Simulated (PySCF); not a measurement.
# BP86/6-31G(d) (spherical functions) run of BPH3Br (SMILES PBBr)

What is the vertical singlet–triplet gap of BPH3Br at BP86/6-31G* (spherical functions)? The job is set up through a Python script.

Program for the calculation: PySCF 2.14.0.

**1. The structure to begin with**

The species is BPH3Br (6 atoms), meant as a singlet with charge 0. SMILES: `PBBr`. The coordinates come from a GFN2-xTB relaxation. This is one conformer, not always the lowest.

Bond lengths: P1–B2 1.868 Å, B2–Br3 1.865 Å, P1–H4 1.379 Å, P1–H5 1.380 Å, B2–H6 1.173 Å. Angles: P1–B2–Br3 120.2°, P1–B2–H6 120.9°, Br3–B2–H6 118.3°, B2–P1–H4 101.0°, B2–P1–H5 101.3°, H4–P1–H5 96.7°.

**2. The energy at BP86/6-31G(d) (spherical functions)**

run.py reads:

```python
from pyscf import gto, dft

molecule = gto.M(
    atom='''
P     -1.048140     0.256160    -0.357290
B      0.444350    -0.389840     0.561360
Br     1.506080     0.771510     1.562750
H     -1.001700    -0.508820    -1.503720
H     -0.543730     1.412840    -0.914950
H      0.643140    -1.541840     0.651840
''',
    verbose=3,
    basis='6-31g*',
    max_memory=1860,
)

mf = dft.RKS(molecule)
mf.xc = 'bp86'
mf.grids.level = 3
mf.conv_tol = 1e-10
mf.kernel()
if not mf.converged:
    mf = mf.newton().run(mf.mo_coeff, mf.mo_occ)

etot = mf.e_tot
print('E(%s) = %.9f' % ('BP86', etot))
```

On the command line:

```bash
$ OMP_NUM_THREADS=1 python run.py
```

Output:

```text
converged SCF energy = -2942.15315976199
E(BP86) = -2942.153159762
```

It took 4.5 s on 1 thread of Intel Xeon Platinum 8488C (Sapphire Rapids), shared host; peak memory 0.33 GiB.

**3. The triplet**

calc.py reads:

```python
from pyscf import gto, dft

system = gto.M(
    atom='''
P   -1.048140   0.256160  -0.357290
B    0.444350  -0.389840   0.561360
Br   1.506080   0.771510   1.562750
H   -1.001700  -0.508820  -1.503720
H   -0.543730   1.412840  -0.914950
H    0.643140  -1.541840   0.651840
''',
    verbose=3,
    spin=2,
    max_memory=1860,
    charge=0,
    basis='6-31g*',
)

mf = dft.UKS(system, xc='bp86')
mf.conv_tol = 1e-10
mf.grids.level = 3
mf.kernel()
if not mf.converged:
    mf = mf.newton().run(mf.mo_coeff, mf.mo_occ)

etot = mf.e_tot
print('E = %.10f Eh' % etot)
```

On the command line:

```bash
$ OMP_NUM_THREADS=1 python calc.py
```

Output:

```text
WARN: HOMO -0.137108892924252 >= LUMO -0.280603971676807

WARN: HOMO -0.0341960955109748 >= LUMO -0.182994905267392

WARN: HOMO -0.0939073277436098 >= LUMO -0.21353069304634

WARN: HOMO -0.10336041767548 >= LUMO -0.227783669032882

WARN: HOMO -0.102140614832454 >= LUMO -0.231017861397916

WARN: HOMO -0.100299605716021 >= LUMO -0.228628220337566

WARN: HOMO -0.102152644026861 >= LUMO -0.230250949543833

WARN: HOMO -0.102131486861494 >= LUMO -0.230158811063387

WARN: HOMO -0.10223280534279 >= LUMO -0.230146899413385

WARN: HOMO -0.102271710213405 >= LUMO -0.230155091433042

WARN: HOMO -0.102263143962523 >= LUMO -0.230148927134737

WARN: HOMO -0.102263386619279 >= LUMO -0.230149325906402

WARN: HOMO -0.102264609550346 >= LUMO -0.230149653561956

WARN: HOMO -0.102263640978348 >= LUMO -0.230149339372169

converged SCF energy = -2942.02225270988  <S^2> = 2.0035521  2S+1 = 3.0023672
E = -2942.0222527099 Eh
```

Wall time 7.5 s (1 thread of Intel Xeon Platinum 8488C (Sapphire Rapids), shared host); peak memory 0.34 GiB.

**4. Results**

At BP86/6-31G* (spherical functions):

```
                                        quantity           value
                           singlet: total energy  -2942.15316 Eh
                          singlet: dipole moment          1.12 D
                            singlet: HOMO energy        -6.39 eV
                            singlet: LUMO energy        -2.62 eV
                          singlet: HOMO–LUMO gap         3.77 eV
                           triplet: total energy  -2942.02225 Eh
                          triplet: dipole moment          2.08 D
     triplet: HOMO energy (highest over α and β)        -2.78 eV
                                   triplet: ⟨S²⟩           2.004
vertical energy of the triplet above the singlet        3.562 eV
```

**Reading.** At this shape the triplet lies 3.56 eV (82 kcal/mol) above the singlet. Mulliken charges (singlet) run from -0.09 on P1 to +0.07 on H5; they depend strongly on the basis. Mulliken charges (triplet) run from -0.29 on B2 to +0.10 on P1; they depend strongly on the basis.
